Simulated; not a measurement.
# Pb2F: one candidate structure, part 3 of 3

Where does Pb2F go from the start given, anti-LaI2 type (I4/mmm, No. 139)?

DFT PBE, scalar-relativistic, plane waves, PAW. The steps go on from the part before.

**4. Relaxing cell and atoms**

File input.yaml:

```yaml
crystal:
  lattice:
    - [-1.7385898743, 1.7385898743, 5.818365779]
    - [1.7385898743, -1.7385898743, 5.818365779]
    - [1.7385898743, 1.7385898743, -5.818365779]
  atoms:
    - { symbol: Pb, position: [0.3581551369, 0.3581551369, 0.0] }
    - { symbol: Pb, position: [0.6418448631, 0.6418448631, 0.0] }
    - { symbol: F, position: [0.0, 0.0, 0.0] }
basis:
  ecutwfc: 420
kpoints:
  mp_grid: { grid: [18, 18, 18] }
hamiltonian:
  xc: pbe
scf:
  occupations: { method: gaussian, width: 0.1 }
output:
  forces: true
  stress: true
  eigenvalues: true
relax:
  adjacent_minimum: "off"
  f_tol: 0.01
  max_steps: 80
  cell: { stress_tol: 0.05 }
```

Command:

```
dft run input.yaml --threads 1 --pin off --max-ram 2560MiB --backend cpu --events-out ev --progress --plain --runs-dir out
```

The log of the run:

```text
Warning: RAYON_NUM_THREADS=1 ignored (pool sized by the plan → 1); use --threads N
basis.fft_grid_basis auto: the FFT boxes are laid along the combinations [[1, 0, 1], [0, 1, 1], [0, 0, 1]] of the cell's own vectors, 3.477, 3.477 and 6.317 Å long. The dense box has 24×24×45 points. Along the cell's own vectors, as sized, it would have 45×45×45, 3.52 times as many. Of the 16 symmetry operations that the crystal satisfies within crystal.symmetry.tolerance (time reversal apart; of a slab, those that keep its plane) the dense box along the cell's own vectors carries 16, and the one as laid loses 12 of those. basis.fft_grid_basis: typed keeps the cell's own vectors: state it where this run's energies or levels are differenced outside the engine with another run's, or held beside a run that keeps those vectors.
Engine: dft, x86_64-unknown-linux-gnu
Pseudopotentials: kind: paw
Pseudopotential: Pb, paw, valence charge 14, recommended cutoff 420 eV (normal), Pb.paw
Pseudopotential: F, paw, valence charge 7, recommended cutoff 420 eV (normal), F.paw
Functional definition: PBE
  parameter kappa = 0.804
  parameter beta = 0.06672455060314922
  exchange = pbe_x(kappa = kappa, mu = beta*pi^2/3)
  correlation = pbe_c(beta = beta)
Crystal: 3 atoms, lattice volume = 70.349 Å³
Basis set: ecut = 420 eV, 1395 PW (Γ), FFT grids on a1+a3, a2+a3, a3, exchange–correlation on 48×48×90 points (8 copies of the dense FFT grid, shifted against one another)
Bands: 22, of which v1, the nominal top of the filled ones, is band 18 counted from 1 (17 counted from 0)
Symmetry: 16 space group operations
Space group: I4/mmm (ITA 139), of the structure as read, at distance tolerance 4.1e-5 Å
k-points: 480 of 5832
Non-local potential: Pb, projectors of the file, l = 0: 2, l = 1: 2, l = 2: 2, l = 3: 2
Non-local potential: F, projectors of the file, l = 0: 2, l = 1: 2, l = 2: 1
PAW form: soft (Blöchl's): semilocal exchange-correlation on the pseudo side does not see the compensation charge
PAW one-centre angular grid: Pb, 590 points (default); XC on 64 Gauss nodes
PAW one-centre angular grid: F, 110 points (default); XC on 64 Gauss nodes
Initial density: superposition of atomic densities (neutral atoms: chi_scale 0, normalization atom), corrected by the library's trained network
Initial wavefunctions: pseudopotential atomic-orbital guess
Functional: x = pbe(κ = 0.804, μ = 0.2195149727645171), c = pbe(β = 0.06672455060314922)
SCF iter   1: F=—  HF=-24621.019637 eV  |F-HF|=—  |Δ(HF+E_count)|=         —  Δρ=1.73e-3  dr2=2.78e-3  ethr=1.77e-3  ⟨swp⟩=6.1  Hψ=49351  notcnv=0
preconditioner: auto → Kerker (q_TF=auto, 2.429 Å⁻¹)  [metal: Δε(μ)=0.002 eV  Ē_g=16.060 eV  σ=0.100 eV  W_gap=0.01  n_scr=20 (ndim 8)  ℏωp=26.2 eV  f_vac=0.000  D(μ)=0.99/eV (n_scr^D=2)]
SCF iter   2: F=—  HF=-24621.017990 eV  |F-HF|=—  |Δ(HF+E_count)|=   1.65e-3  Δρ=9.85e-4  dr2=8.27e-4  ethr=7.94e-6  ⟨swp⟩=2.9  Hψ=23983  notcnv=0
SCF iter   3: F=—  HF=-24621.018163 eV  |F-HF|=—  |Δ(HF+E_count)|=   1.72e-4  Δρ=5.53e-4  dr2=5.02e-4  ethr=2.36e-6  ⟨swp⟩=2.0  Hψ=12843  notcnv=0
SCF iter   4: F=—  HF=-24621.018136 eV  |F-HF|=—  |Δ(HF+E_count)|=   2.68e-5  Δρ=2.04e-4  dr2=6.61e-5  ethr=1.44e-6  ⟨swp⟩=2.1  Hψ=11562  notcnv=0
SCF iter   5: F=—  HF=-24621.018096 eV  |F-HF|=—  |Δ(HF+E_count)|=   4.04e-5  Δρ=1.93e-4  dr2=1.81e-5  ethr=1.89e-7  ⟨swp⟩=2.0  Hψ=18695  notcnv=0
SCF iter   6: F=—  HF=-24621.018089 eV  |F-HF|=—  |Δ(HF+E_count)|=   6.50e-6  Δρ=5.52e-5  dr2=1.72e-6  ethr=5.16e-8  ⟨swp⟩=3.0  Hψ=20649  notcnv=0
SCF iter   7: F=—  HF=-24621.018089 eV  |F-HF|=—  |Δ(HF+E_count)|=   3.02e-7  Δρ=1.38e-5  dr2=1.41e-7  ethr=4.92e-9  ⟨swp⟩=2.0  Hψ=18265  notcnv=0
SCF iter   8: F=-24621.018089 eV  HF=-24621.018089 eV  |F-HF|=1.76e-9  |Δ(HF+E_count)|=   1.06e-8  Δρ=2.72e-6  dr2=6.68e-9  ethr=2.86e-10  ⟨swp⟩=6.5  Hψ=42946  notcnv=0
SCF 1 converged in 8 iterations: F = -24621.018089 eV  dr2 = 6.68e-9
relax step   1: F+E_penalty+E_count = -24621.01808948 eV  Δ(F+E_penalty+E_count) = +0.000e0 eV  max|allowed force component| = 4.909e-2 eV/Å  Δτ_max = 0.0000 Å  P = +0.155 GPa  Ω = 70.349 Å³  (8 SCF iters, dr2 threshold 1.00e-7 eV, accepted)
Crystal: 3 atoms, lattice volume = 70.838 Å³
Initial density: handed on by an earlier stage of this run
Initial wavefunctions: those handed on with the density
iter 1 solved again at ethr=8.10e-6 eV; its pass at ethr=3.10e-3 eV (dr2=2.84e-3 eV) is discarded
SCF iter   1: F=—  HF=-24621.017399 eV  |F-HF|=—  |Δ(HF+E_count)|=         —  Δρ=1.34e-3  dr2=3.18e-3  ethr=8.10e-6  ⟨swp⟩=2.9  Hψ=56897  notcnv=0
preconditioner: auto → Kerker (q_TF=auto, 2.426 Å⁻¹)  [metal: Δε(μ)=0.004 eV  Ē_g=16.040 eV  σ=0.100 eV  W_gap=0.03  n_scr=20 (ndim 8)  ℏωp=26.1 eV  f_vac=0.000  D(μ)=0.86/eV (n_scr^D=2)]
SCF iter   2: F=—  HF=-24621.016905 eV  |F-HF|=—  |Δ(HF+E_count)|=   4.94e-4  Δρ=6.62e-4  dr2=9.62e-4  ethr=8.10e-6  ⟨swp⟩=1.8  Hψ=15903  notcnv=0
SCF iter   3: F=—  HF=-24621.016722 eV  |F-HF|=—  |Δ(HF+E_count)|=   1.83e-4  Δρ=5.19e-4  dr2=3.37e-4  ethr=2.75e-6  ⟨swp⟩=2.6  Hψ=17753  notcnv=0
SCF iter   4: F=—  HF=-24621.016659 eV  |F-HF|=—  |Δ(HF+E_count)|=   6.25e-5  Δρ=1.53e-4  dr2=4.09e-5  ethr=9.62e-7  ⟨swp⟩=2.0  Hψ=13725  notcnv=0
SCF iter   5: F=—  HF=-24621.016611 eV  |F-HF|=—  |Δ(HF+E_count)|=   4.87e-5  Δρ=4.66e-5  dr2=2.92e-6  ethr=1.17e-7  ⟨swp⟩=2.0  Hψ=12342  notcnv=0
SCF iter   6: F=—  HF=-24621.016611 eV  |F-HF|=—  |Δ(HF+E_count)|=   4.85e-8  Δρ=1.60e-5  dr2=2.91e-7  ethr=8.35e-9  ⟨swp⟩=2.7  Hψ=18355  notcnv=0
SCF iter   7: F=-24621.016611 eV  HF=-24621.016611 eV  |F-HF|=1.02e-10  |Δ(HF+E_count)|=   4.27e-8  Δρ=4.45e-6  dr2=1.56e-8  ethr=4.30e-10  ⟨swp⟩=6.2  Hψ=46660  notcnv=0
SCF 2 converged in 7 iterations: F = -24621.016611 eV  dr2 = 1.56e-8
relax step   2: F+E_penalty+E_count = -24621.01661069 eV  Δ(F+E_penalty+E_count) = +1.479e-3 eV  max|allowed force component| = 9.717e-2 eV/Å  Δτ_max = 0.0184 Å  P = -0.163 GPa  Ω = 70.838 Å³  energy of the carried Pulay correction = -5.958e-4 eV  (7 SCF iters, dr2 threshold 1.51e-7 eV, rejected (line search))
Crystal: 3 atoms, lattice volume = 70.587 Å³
iter 1 solved again at ethr=2.64e-6 eV; its pass at ethr=3.10e-3 eV (dr2=9.24e-4 eV) is discarded
SCF iter   1: F=—  HF=-24621.018542 eV  |F-HF|=—  |Δ(HF+E_count)|=         —  Δρ=7.92e-4  dr2=1.08e-3  ethr=2.64e-6  ⟨swp⟩=3.0  Hψ=57501  notcnv=0
preconditioner: auto → Kerker (q_TF=auto, 2.427 Å⁻¹)  [metal: Δε(μ)=0.002 eV  Ē_g=16.039 eV  σ=0.100 eV  W_gap=0.01  n_scr=20 (ndim 8)  ℏωp=26.1 eV  f_vac=0.000  D(μ)=0.96/eV (n_scr^D=2)]
SCF iter   2: F=—  HF=-24621.018373 eV  |F-HF|=—  |Δ(HF+E_count)|=   1.69e-4  Δρ=3.94e-4  dr2=3.28e-4  ethr=2.64e-6  ⟨swp⟩=1.5  Hψ=14456  notcnv=0
SCF iter   3: F=—  HF=-24621.018310 eV  |F-HF|=—  |Δ(HF+E_count)|=   6.24e-5  Δρ=3.31e-4  dr2=1.07e-4  ethr=9.39e-7  ⟨swp⟩=3.0  Hψ=19416  notcnv=0
SCF iter   4: F=—  HF=-24621.018291 eV  |F-HF|=—  |Δ(HF+E_count)|=   1.89e-5  Δρ=8.69e-5  dr2=1.27e-5  ethr=3.06e-7  ⟨swp⟩=2.0  Hψ=12447  notcnv=0
SCF iter   5: F=—  HF=-24621.018249 eV  |F-HF|=—  |Δ(HF+E_count)|=   4.22e-5  Δρ=2.57e-5  dr2=9.48e-7  ethr=3.64e-8  ⟨swp⟩=1.9  Hψ=11435  notcnv=0
SCF iter   6: F=—  HF=-24621.018248 eV  |F-HF|=—  |Δ(HF+E_count)|=   1.04e-6  Δρ=9.57e-6  dr2=1.25e-7  ethr=2.71e-9  ⟨swp⟩=2.7  Hψ=18412  notcnv=0
SCF iter   7: F=—  HF=-24621.018248 eV  |F-HF|=—  |Δ(HF+E_count)|=   1.12e-8  Δρ=2.69e-6  dr2=5.67e-9  ethr=3.57e-10  ⟨swp⟩=3.0  Hψ=18616  notcnv=0
SCF iter   8: F=—  HF=-24621.018248 eV  |F-HF|=—  |Δ(HF+E_count)|=   1.92e-9  Δρ=5.04e-7  dr2=2.40e-10  ethr=1.62e-11  ⟨swp⟩=2.2  Hψ=18452  notcnv=0
SCF iter   9: F=-24621.018248 eV  HF=-24621.018248 eV  |F-HF|=1.09e-11  |Δ(HF+E_count)|=  1.31e-10  Δρ=1.19e-7  dr2=1.21e-11  ethr=1.00e-12  ⟨swp⟩=6.6  Hψ=51512  notcnv=0
SCF 3 converged in 9 iterations: F = -24621.018248 eV  dr2 = 1.21e-11
relax step   3: F+E_penalty+E_count = -24621.01824818 eV  Δ(F+E_penalty+E_count) = -1.587e-4 eV  max|allowed force component| = 1.555e-4 eV/Å  Δτ_max = 0.0061 Å  P = -0.010 GPa  Ω = 70.587 Å³  energy of the carried Pulay correction = -2.905e-4 eV  (9 SCF iters, accepted)
Crystal: 3 atoms, lattice volume = 70.579 Å³
iter 1 solved again at ethr=2.25e-9 eV; its pass at ethr=3.10e-3 eV (dr2=7.86e-7 eV) is discarded
SCF iter   1: F=—  HF=-24621.018305 eV  |F-HF|=—  |Δ(HF+E_count)|=         —  Δρ=3.31e-5  dr2=1.14e-6  ethr=2.25e-9  ⟨swp⟩=3.1  Hψ=65331  notcnv=0
preconditioner: auto → Kerker (q_TF=auto, 2.427 Å⁻¹)  [metal: Δε(μ)=0.015 eV  Ē_g=16.044 eV  σ=0.100 eV  W_gap=0.08  n_scr=20 (ndim 8)  ℏωp=26.1 eV  f_vac=0.000  D(μ)=0.95/eV (n_scr^D=2)]
SCF iter   2: F=—  HF=-24621.018267 eV  |F-HF|=—  |Δ(HF+E_count)|=   3.88e-5  Δρ=2.06e-5  dr2=4.79e-7  ethr=2.25e-9  ⟨swp⟩=1.6  Hψ=11754  notcnv=0
SCF iter   3: F=—  HF=-24621.018267 eV  |F-HF|=—  |Δ(HF+E_count)|=   8.42e-8  Δρ=1.95e-5  dr2=2.01e-7  ethr=1.37e-9  ⟨swp⟩=2.0  Hψ=18888  notcnv=0
SCF iter   4: F=—  HF=-24621.018267 eV  |F-HF|=—  |Δ(HF+E_count)|=   4.72e-8  Δρ=2.80e-6  dr2=5.59e-9  ethr=5.74e-10  ⟨swp⟩=2.0  Hψ=18741  notcnv=0
SCF iter   5: F=—  HF=-24621.018267 eV  |F-HF|=—  |Δ(HF+E_count)|=   1.03e-9  Δρ=8.01e-7  dr2=7.09e-10  ethr=1.60e-11  ⟨swp⟩=2.8  Hψ=18451  notcnv=0
SCF iter   6: F=—  HF=-24621.018267 eV  |F-HF|=—  |Δ(HF+E_count)|=  1.75e-10  Δρ=2.15e-7  dr2=7.56e-11  ethr=2.03e-12  ⟨swp⟩=2.4  Hψ=14800  notcnv=0
SCF iter   7: F=-24621.018267 eV  HF=-24621.018267 eV  |F-HF|=7.28e-12  |Δ(HF+E_count)|=  7.28e-12  Δρ=6.84e-8  dr2=5.51e-12  ethr=1.00e-12  ⟨swp⟩=5.9  Hψ=45640  notcnv=0
SCF 4 converged in 7 iterations: F = -24621.018267 eV  dr2 = 5.51e-12
relax step   4: F+E_penalty+E_count = -24621.01826654 eV  Δ(F+E_penalty+E_count) = -1.836e-5 eV  max|allowed force component| = 8.561e-4 eV/Å  Δτ_max = 0.0000 Å  P = -0.003 GPa  Ω = 70.579 Å³  energy of the carried Pulay correction = -2.808e-4 eV  (7 SCF iters, accepted)
Initial wavefunctions: pseudopotential atomic-orbital guess (no wavefunctions were taken with the density)
iter 1 solved again at ethr=9.11e-8 eV; its pass at ethr=3.10e-3 eV (dr2=3.19e-5 eV) is discarded
SCF iter   1: F=—  HF=-24621.018597 eV  |F-HF|=—  |Δ(HF+E_count)|=         —  Δρ=2.10e-5  dr2=4.94e-8  ethr=9.11e-8  ⟨swp⟩=3.2  Hψ=80926  notcnv=0
SCF iter   2: F=—  HF=-24621.018559 eV  |F-HF|=—  |Δ(HF+E_count)|=   3.78e-5  Δρ=9.88e-6  dr2=2.07e-8  ethr=1.41e-10  ⟨swp⟩=2.0  Hψ=18965  notcnv=0
SCF iter   3: F=—  HF=-24621.018559 eV  |F-HF|=—  |Δ(HF+E_count)|=   9.73e-9  Δρ=4.91e-6  dr2=2.29e-9  ethr=5.93e-11  ⟨swp⟩=2.0  Hψ=12038  notcnv=0
SCF iter   4: F=-24621.018559 eV  HF=-24621.018559 eV  |F-HF|=3.64e-12  |Δ(HF+E_count)|=   3.42e-9  Δρ=1.94e-7  dr2=2.00e-11  ethr=1.00e-12  ⟨swp⟩=6.0  Hψ=59268  notcnv=0
SCF 5 converged in 4 iterations: F = -24621.018559 eV  dr2 = 2.00e-11
relax step   5: F+E_penalty+E_count = -24621.01855876 eV  Δ(F+E_penalty+E_count) = -2.922e-4 eV  max|allowed force component| = 8.465e-4 eV/Å  Δτ_max = 0.0000 Å  P = +0.004 GPa  Ω = 70.579 Å³  stress off target by 2.20e-2 GPa  SCF on the basis re-selected at this cell (its energy is not comparable with the rows above)  (4 SCF iters)
basis re-selected at this cell: Δ(F+E_penalty+E_count) = -2.922e-4 eV, ΔP = +0.008 GPa vs the last step (what re-selecting the basis moved, of the pressure what is left beyond the Pulay correction that the steps carried, after the strain that the cell walked since its last selection, with what the two solves' SCF thresholds leave and, on support functions, any second-order correction that the steps lacked; it is no measure of the basis error at this ecutwfc). This SCF's stress stands 2.20e-2 GPa from its target on what of the cell is left free (relax.cell.stress_tol is 5.00e-2 GPa) and its largest allowed force component is 8.47e-4 eV/Å (relax.f_tol is 1.00e-2 eV/Å): within both
SCF converged after 4 iterations
Free energy (F): -24621.018559 eV
Harris-Foulkes:  -24621.018559 eV  (|F-HF|=3.64e-12)
Internal energy: -24621.013812 eV  (E = F + TS)
E sigma→0 (E₀):  -24621.016185 eV
Entropy (-TS):   -0.004747 eV (-1.582 meV/atom)
Fermi energy:    9.619595 eV
--- Per-component energies (eV) ---
  E_band       = -105.731846
  E_kinetic    = 780.907708
  E_local      = -2544.849206  (includes V_loc(G=0)·N_el)
  E_nonlocal   = 772.682780
  E_hartree    = 992.156063
  E_xc         = -521.026204
  E_vxc        = -366.615823  (∫ρ·V_xc dr)
  E_paw        = -21009.565325  (= ΣΔE_a)
  E_vpaw       = -732.171409  (= ΣTr[D̂ρ^β])
  E_aug_tail   = 0.002146  (compensation charges beyond the density's cutoff)
  E_ewald      = -3091.321774
  E_smearing   = -0.004747  (= −TS)
  E_closure    = -0.000000  (closes the sum)
  Σ components = -24621.018559   (vs F -24621.018559, Δ=0.00e0)
--- Forces (eV/Å), atoms counted from 1 ---
  atom   1  Pb     0.00000000     0.00000000    -0.00084650
  atom   2  Pb    -0.00000000    -0.00000000     0.00084650
  atom   3  F      0.00000000     0.00000000     0.00000000
  max |Σ_I F_I| component: 1.39e-17 eV/Å
--- Stress (GPa, compression-positive) ---
        0.017664       0.000000       0.000000
        0.000000       0.017664      -0.000000
        0.000000       0.000000      -0.021961
  P = ⅓ Tr σ = 0.0045 GPa (0.045 kbar)
--- Band table (eV; the first three rows and the last of 480) ---
  k-point 0: bands = ["-12.6922", "-7.5225", "-7.4607", "-7.4264", "-7.3294", "-7.2687", "-7.2687", "-7.2189", "-7.1938", "-7.1938", "-7.1594", "-1.0826", "1.7107", "5.8725", "5.8725", "6.4912", "7.1927", "13.3566", "13.3566", "15.8825", "15.8825", "15.9027"]
  k-point 1: bands = ["-12.6886", "-7.5112", "-7.4509", "-7.4237", "-7.3236", "-7.2717", "-7.2668", "-7.2302", "-7.1951", "-7.1935", "-7.1628", "-1.0189", "1.7670", "5.7549", "5.8477", "6.4407", "7.4067", "12.9498", "12.9977", "15.4311", "15.4375", "16.3225"]
  k-point 2: bands = ["-12.6785", "-7.4784", "-7.4223", "-7.4163", "-7.3098", "-7.2801", "-7.2595", "-7.2544", "-7.2010", "-7.1988", "-7.1719", "-0.8293", "1.9332", "5.5612", "5.7755", "6.2985", "7.8712", "12.0828", "12.3361", "14.4724", "14.5894", "16.9794"]
  k-point 479: bands = ["-12.6907", "-7.5339", "-7.5129", "-7.4492", "-7.3361", "-7.3361", "-7.2292", "-7.2128", "-7.1656", "-7.1234", "-7.1234", "-0.8691", "1.0400", "5.8347", "5.8479", "5.8479", "11.3001", "11.8776", "13.2947", "13.2947", "16.2149", "16.2149"]
--- Relaxed structure (4 steps of the walk, 3 accepted, 1 SCFs on fresh bases) ---
  F+E_penalty+E_count = -24621.01855876 eV   max|allowed force component| = 8.465e-4 eV/Å   (the final SCF, on the basis selected at the relaxed cell)
  cell:  # Å, volume = 70.5788 Å³
    - [-1.7416672010555188, 1.7416672010555188, 5.816796349887851]
    - [1.7416672010555188, -1.7416672010555188, 5.816796349887851]
    - [1.7416672010555188, 1.7416672010555188, -5.816796349887851]
  atoms:
    - { symbol: Pb, position: [0.3586779546471302, 0.3586779546471302, -9.489046477127849e-35] }
    - { symbol: Pb, position: [0.6413220453528696, 0.6413220453528696, -1.3856007614482846e-34] }
    - { symbol: F, position: [9.938205685623255e-20, 9.938205685623263e-20, 1.08034865945032e-34] }
```

Wall time 3.2 min (1 thread of Intel Xeon Platinum 8375C at 2.90GHz (Ice Lake), shared host); peak memory 0.86 GiB.

Step by step:

```csv
step,energy from step 1 (eV/cell),largest force component (eV/Å),pressure (GPa),volume (Å³)
1,0.0000,0.0491,0.15,70.35
2,0.0015,0.0972,-0.16,70.84
3,-0.0002,0.0002,-0.01,70.59
4,-0.0002,0.0009,0.00,70.58
5,-0.0005,0.0008,0.00,70.58
```

Step 1 is the start. Step 5 repeats the geometry before it on a plane-wave basis chosen anew for that cell, so its energy need not be comparable with the rows above. Step 2 was tried and not accepted.

Lengths and angles in the start's conventional setting:

|  | before | after | change |
| --- | --- | --- | --- |
| a (Å) | 3.477 | 3.483 | +0.2 % |
| b (Å) | 3.477 | 3.483 | +0.2 % |
| c (Å) | 11.637 | 11.634 | 0.0 % |
| volume (Å³/atom) | 23.45 | 23.53 | +0.3 % |
| shortest distance (Å) | 2.961 | 2.961 | 0.0 % |
| space group (0.01 Å) | I4/mmm | I4/mmm | same |

The run keeps the 16 symmetry operations of the start, so it could not have lowered the symmetry.

**5. Variant: preconditioner none**

File input.yaml:

```yaml
crystal:
  lattice:
    - [-1.7416672011, 1.7416672011, 5.8167963499]
    - [1.7416672011, -1.7416672011, 5.8167963499]
    - [1.7416672011, 1.7416672011, -5.8167963499]
  atoms:
    - { symbol: Pb, position: [0.3586779546, 0.3586779546, 0.0] }
    - { symbol: Pb, position: [0.6413220454, 0.6413220454, 0.0] }
    - { symbol: F, position: [0.0, 0.0, 0.0] }
basis:
  ecutwfc: 420
kpoints:
  mp_grid: { grid: [18, 18, 18] }
hamiltonian:
  xc: pbe
scf:
  occupations: { method: gaussian, width: 0.1 }
  mixing: { preconditioner: none }
output:
  forces: true
  eigenvalues: true
  stress: true
```

Command:

```
dft run input.yaml --threads 1 --pin off --max-ram 2560MiB --backend cpu --events-out ev --progress --plain --runs-dir out
```

The log of the run, shortened:

```text
Warning: RAYON_NUM_THREADS=1 ignored (pool sized by the plan → 1); use --threads N
[...]
[... 4 set-up lines as earlier in the session ...]
[...]
Crystal: 3 atoms, lattice volume = 70.579 Å³
[...]
Fermi energy:    9.619602 eV
[...]
--- Forces (eV/Å), atoms counted from 1 ---
  atom   1  Pb     0.00000000     0.00000000    -0.00088076
  atom   2  Pb    -0.00000000     0.00000000     0.00088076
  atom   3  F      0.00000000     0.00000000     0.00000000
[...]
--- Stress (GPa, compression-positive) ---
        0.017538       0.000000       0.000000
        0.000000       0.017538      -0.000000
        0.000000      -0.000000      -0.022055
  P = ⅓ Tr σ = 0.0043 GPa (0.043 kbar)
--- Band table (eV; the first three rows and the last of 480) ---
[... band rows left out ...]
[...]
```

It took 33 s on 1 thread of Intel Xeon Platinum 8375C at 2.90GHz (Ice Lake), shared host; peak memory 0.81 GiB.

```csv
run,ending,energy change,pressure (GPa),gap (eV),force (eV/Å),cycles,time
step 4,converged,0,0.0,0.00,0.00,-,3.2 min
variant,converged,0.0 meV/atom,0.0,0.00,0.00,7,33 s
```

Same state: the changed mixing leaves the energy within 0.5 meV/atom.

**6. Results**

What follows sums up all 3 parts. Changes of volume or cell count from the first structure of part 1.

Formation energies count from the elements, computed with the same settings in runs not shown here.

```
                          quantity                                                                       value
               cell (conventional)  a = 3.483 Å, b = 3.483 Å, c = 11.634 Å, α = 90.00°, β = 90.00°, γ = 90.00°
                       space group                                                            I4/mmm (No. 139)
                            volume                                                               23.53 Å³/atom
                   gap on the mesh                                                                none (metal)
formation energy from the elements                                                              -0.866 eV/atom
```

**Reading.** The space group stayed I4/mmm, and from the first guess the volume went from 27.17 to 23.53 Å³/atom. With -0.87 eV/atom it lies under the elements, which doesn't yet make it stable against other compounds of them. The runs treat Pb without spin-orbit coupling. The final runs have no spin polarisation, so no magnetic state was tried and one may lie lower.
